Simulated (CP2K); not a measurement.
**GaH2ClO (SMILES [OH][GaH][Cl]) at PBE/TZV2P-MOLOPT-PBE-GTH (core potential)**

Aim: the vertical singlet–triplet gap of GaH2ClO at PBE/TZV2P-MOLOPT-PBE-GTH (core potential), from 2 runs. 

The results are computed with CP2K 2026.2.

3 further runs of the same task are left out: 2 that didn't finish, 1 set aside as unsound or not needed.

### 1 Starting point

The species is GaH2ClO (5 atoms), meant as a singlet with charge 0. As SMILES, `[OH][GaH][Cl]`. The coordinates come from a PBE0-D4/def2-TZVP relaxation. This is one conformer, not always the lowest.

Bond lengths: O1–Ga2 1.772 Å, Ga2–Cl3 2.145 Å, O1–H4 0.960 Å, Ga2–H5 1.541 Å. Angles: O1–Ga2–Cl3 115.0°, O1–Ga2–H5 122.5°, Cl3–Ga2–H5 122.5°, Ga2–O1–H4 113.5°.

### 2 A single-point energy at PBE/TZV2P-MOLOPT-PBE-GTH (core potential)

The input, molecule.xyz:

```xyz
5

O     -1.152400     0.516000    -0.496900
Ga     0.470000     0.208100     0.146200
Cl     0.927500    -1.856600     0.504600
H     -1.672300    -0.281800    -0.622300
H      1.477200     1.340600     0.426900
```

The input, job.inp:

```
&FORCE_EVAL
 METHOD QS
 &DFT
  BASIS_SET_FILE_NAME BASIS_MOLOPT_UZH
  POTENTIAL_FILE_NAME POTENTIAL_UZH
  &QS
   METHOD GPW
   EPS_DEFAULT 1.0E-10
  &END QS
  &MGRID
   CUTOFF 400
   REL_CUTOFF 50
   NGRIDS 4
  &END MGRID
  &POISSON
   PERIODIC NONE
   POISSON_SOLVER MULTIPOLE
  &END POISSON
  &SCF
   SCF_GUESS ATOMIC
   EPS_SCF 1.0E-06
   MAX_SCF 30
   &OT
    MINIMIZER DIIS
    PRECONDITIONER FULL_ALL
   &END OT
   &OUTER_SCF
    EPS_SCF 1.0E-06
    MAX_SCF 5
   &END OUTER_SCF
  &END SCF
  &XC
   &XC_FUNCTIONAL PBE
   &END XC_FUNCTIONAL
  &END XC
  &PRINT
   &MOMENTS
    PERIODIC F
    REFERENCE COM
    MAX_MOMENT 1
   &END MOMENTS
   &MO_CUBES
    NLUMO 3
    NHOMO -1
    WRITE_CUBE F
   &END MO_CUBES
   &HIRSHFELD OFF
   &END HIRSHFELD
  &END PRINT
 &END DFT
 &SUBSYS
  &CELL
   ABC 10.1 10.2 8.1
   PERIODIC NONE
  &END CELL
  &TOPOLOGY
   COORD_FILE_NAME molecule.xyz
   COORD_FILE_FORMAT XYZ
   &CENTER_COORDINATES
   &END CENTER_COORDINATES
  &END TOPOLOGY
  &KIND O
   BASIS_SET TZV2P-MOLOPT-PBE-GTH-q6
   POTENTIAL GTH-PBE-q6
  &END KIND
  &KIND Ga
   BASIS_SET TZV2P-MOLOPT-PBE-GTH-q13
   POTENTIAL GTH-PBE-q13
  &END KIND
  &KIND Cl
   BASIS_SET TZV2P-MOLOPT-PBE-GTH-q7
   POTENTIAL GTH-PBE-q7
  &END KIND
  &KIND H
   BASIS_SET TZV2P-MOLOPT-PBE-GTH-q1
   POTENTIAL GTH-PBE-q1
  &END KIND
 &END SUBSYS
&END FORCE_EVAL

&GLOBAL
 PROJECT job
 RUN_TYPE ENERGY
 PRINT_LEVEL MEDIUM
&END GLOBAL
```

Command:

```sh
OMP_NUM_THREADS=1 cp2k.psmp job.inp > job.out
```

The log of the run:

```text
CP2K| version string:                                       CP2K version 2026.2
[...]
 GLOBAL| Method name                                                        CP2K
[...]
 GLOBAL| Run type                                                         ENERGY
[...]
 DFT| Spin restricted Kohn-Sham (RKS) calculation                            RKS
 DFT| Multiplicity                                                             1
[...]
 DFT| Charge                                                                   0
[...]
 FUNCTIONAL| PBE:
 QS| Method:                                                                 GPW
[...]
 QS| Density cutoff [a.u.]:                                                200.0
[...]
 QS| Relative density cutoff [a.u.]:                                        25.0
[...]
                             - Atoms:                                          5
[...]
                             - Spherical basis functions:                    127
[...]
 Number of electrons:                                                         28
[...]
     1 OT DIIS     0.15E+00    1.0     0.19495386      -104.2845159713 -1.04E+02
[...]
    26 OT DIIS     0.15E+00    1.0     0.00000084      -106.8218148521 -6.62E-11
  *** SCF run converged in    26 steps ***
[...]
  Overlap energy of the core charge distribution:               0.00000022710550
  Self energy of the core charge distribution:               -175.34983134114728
  Core Hamiltonian energy:                                     49.81751874050322
  Hartree energy:                                              36.02164877798563
  Exchange-correlation energy:                                -17.31115125654932
  Total energy:                                              -106.82181485210224
[...]
                     Mulliken Population Analysis
 #  Atom  Element  Kind  Atomic population                           Net charge
       1     O        1          6.428862                             -0.428862
       2     Ga       2         12.308743                              0.691257
       3     Cl       3          7.371367                             -0.371367
       4     H        4          0.851822                              0.148178
       5     H        4          1.039205                             -0.039205
 # Total charge                             28.000000                 -0.000000
[...]
  Dipole moment [Debye]
    X=  0.4143276E-02 Y=  0.5612817E+00 Z= -0.4411505E-01  Total=      0.5630279
[...]
 WARNING : did not converge in ot_eigensolver
 number of iterations          299  exceeded maximum
 current gradient / target gradient   8.1693729594980806E-004  /    1.0000000000000001E-005
[...]
 HOMO - LUMO gap [eV] :    5.541469
 ENERGY| Total FORCE_EVAL ( QS ) energy [hartree]           -106.821814852102236
[...]
```

It took 29 s on 1 thread of Arm Neoverse V1, shared host; peak memory 0.67 GiB.

### 3 The triplet, same level

The input, gas.inp:

```
&GLOBAL
   PROJECT gas
   RUN_TYPE ENERGY
   PRINT_LEVEL MEDIUM
&END
&FORCE_EVAL
   METHOD QS
   &DFT
      BASIS_SET_FILE_NAME BASIS_MOLOPT_UZH
      POTENTIAL_FILE_NAME POTENTIAL_UZH
      CHARGE 0
      MULTIPLICITY 3
      UKS T
      &QS
         METHOD GPW
         EPS_DEFAULT 1.0E-10
      &END
      &MGRID
         CUTOFF 400
         REL_CUTOFF 50
         NGRIDS 4
      &END
      &POISSON
         PERIODIC NONE
         POISSON_SOLVER MULTIPOLE
      &END
      &SCF
         SCF_GUESS ATOMIC
         EPS_SCF 1.0E-05
         MAX_SCF 40
         &OT ON
            MINIMIZER CG
            PRECONDITIONER FULL_ALL
         &END
         &OUTER_SCF
            EPS_SCF 1.0E-05
            MAX_SCF 5
         &END
      &END
      &XC
         &XC_FUNCTIONAL PBE
         &END
      &END
      &PRINT
         &MOMENTS
            PERIODIC F
            REFERENCE COM
            MAX_MOMENT 1
         &END
         &MO_CUBES
            NLUMO 2
            NHOMO -1
            WRITE_CUBE F
         &END
         &HIRSHFELD OFF
         &END
      &END
   &END
   &SUBSYS
      &CELL
         ABC [angstrom] 10.1 10.2 8.1
         PERIODIC NONE
      &END
      &COORD
         SCALED T
         O    0.39555941   0.57588235   0.44591975
         Ga   0.55619307   0.54569608   0.52531481
         Cl   0.60149010   0.34327451   0.56956173
         H    0.34408416   0.49766667   0.43043827
         H    0.65591584   0.65672549   0.55996914
      &END
      &KIND O
         BASIS_SET TZV2P-MOLOPT-PBE-GTH-q6
         POTENTIAL GTH-PBE-q6
      &END
      &KIND Ga
         BASIS_SET TZV2P-MOLOPT-PBE-GTH-q13
         POTENTIAL GTH-PBE-q13
      &END
      &KIND Cl
         BASIS_SET TZV2P-MOLOPT-PBE-GTH-q7
         POTENTIAL GTH-PBE-q7
      &END
      &KIND H
         BASIS_SET TZV2P-MOLOPT-PBE-GTH-q1
         POTENTIAL GTH-PBE-q1
      &END
   &END
&END
```

Command:

```sh
OMP_NUM_THREADS=1 cp2k.psmp -i gas.inp -o gas.out
```

The log of the run:

```text
CP2K| version string:                                       CP2K version 2026.2
[...]
 GLOBAL| Method name                                                        CP2K
[...]
 GLOBAL| Run type                                                         ENERGY
[...]
 DFT| Spin unrestricted (spin-polarized) Kohn-Sham calculation               UKS
 DFT| Multiplicity                                                             3
[...]
 DFT| Charge                                                                   0
[...]
 FUNCTIONAL| PBE:
 QS| Method:                                                                 GPW
[...]
 QS| Density cutoff [a.u.]:                                                200.0
[...]
 QS| Relative density cutoff [a.u.]:                                        25.0
[...]
                             - Atoms:                                          5
[...]
                             - Spherical basis functions:                    127
[...]
 Number of electrons:                                                         15
[...]
     1 OT CG       0.15E+00    1.7     0.10144627      -103.9526620740 -1.04E+02
[...]
    38 OT CG       0.20E+00    1.8     0.00000525      -106.6141786786 -6.44E-08
  *** SCF run converged in    38 steps ***
[...]
  Overlap energy of the core charge distribution:               0.00000022710562
  Self energy of the core charge distribution:               -175.34983134114728
  Core Hamiltonian energy:                                     49.82710947768847
  Hartree energy:                                              36.13588137334406
  Exchange-correlation energy:                                -17.22733841561485
  Total energy:                                              -106.61417867862399
[...]
                     Mulliken Population Analysis
 #  Atom  Element  Kind  Atomic population (alpha,beta) Net charge  Spin moment
       1     O        1         3.309630     2.905150    -0.214780     0.404481
       2     Ga       2         6.928002     5.896112     0.175886     1.031890
       3     Cl       3         3.798935     3.364530    -0.163466     0.434405
       4     H        4         0.420170     0.418713     0.161116     0.001457
       5     H        4         0.543262     0.415495     0.041243     0.127767
 # Total charge and spin       15.000000    13.000000     0.000000     2.000000
[...]
  Dipole moment [Debye]
    X= -0.1239906E+01 Y= -0.1335056E+01 Z= -0.6393116E+00  Total=      1.9309226
[...]
 WARNING : did not converge in ot_eigensolver
 number of iterations          299  exceeded maximum
 current gradient / target gradient   4.8837722011368858E-004  /    1.0000000000000001E-005
[...]
 WARNING : did not converge in ot_eigensolver
 number of iterations          299  exceeded maximum
 current gradient / target gradient   3.3302403596668489E-004  /    1.0000000000000001E-005
[...]
 HOMO - LUMO gap [eV] :    0.112071
 ENERGY| Total FORCE_EVAL ( QS ) energy [hartree]           -106.614178678623986
[...]
```

Wall time 3.8 min (1 thread of Arm Neoverse V1, shared host); peak memory 0.85 GiB.

### 4 What came out

At PBE/TZV2P-MOLOPT-PBE-GTH (core potential):

```
                                        quantity          value
                           singlet: total energy  -106.82181 Eh
                          singlet: dipole moment         0.56 D
                            singlet: HOMO energy       -7.49 eV
                            singlet: LUMO energy       -1.95 eV
                          singlet: HOMO–LUMO gap        5.54 eV
                           triplet: total energy  -106.61418 Eh
                          triplet: dipole moment         1.93 D
     triplet: HOMO energy (highest over α and β)       -2.36 eV
                                   triplet: ⟨S²⟩          2.004
vertical energy of the triplet above the singlet       5.650 eV
```

At this shape the triplet lies 5.65 eV (130 kcal/mol) above the singlet.
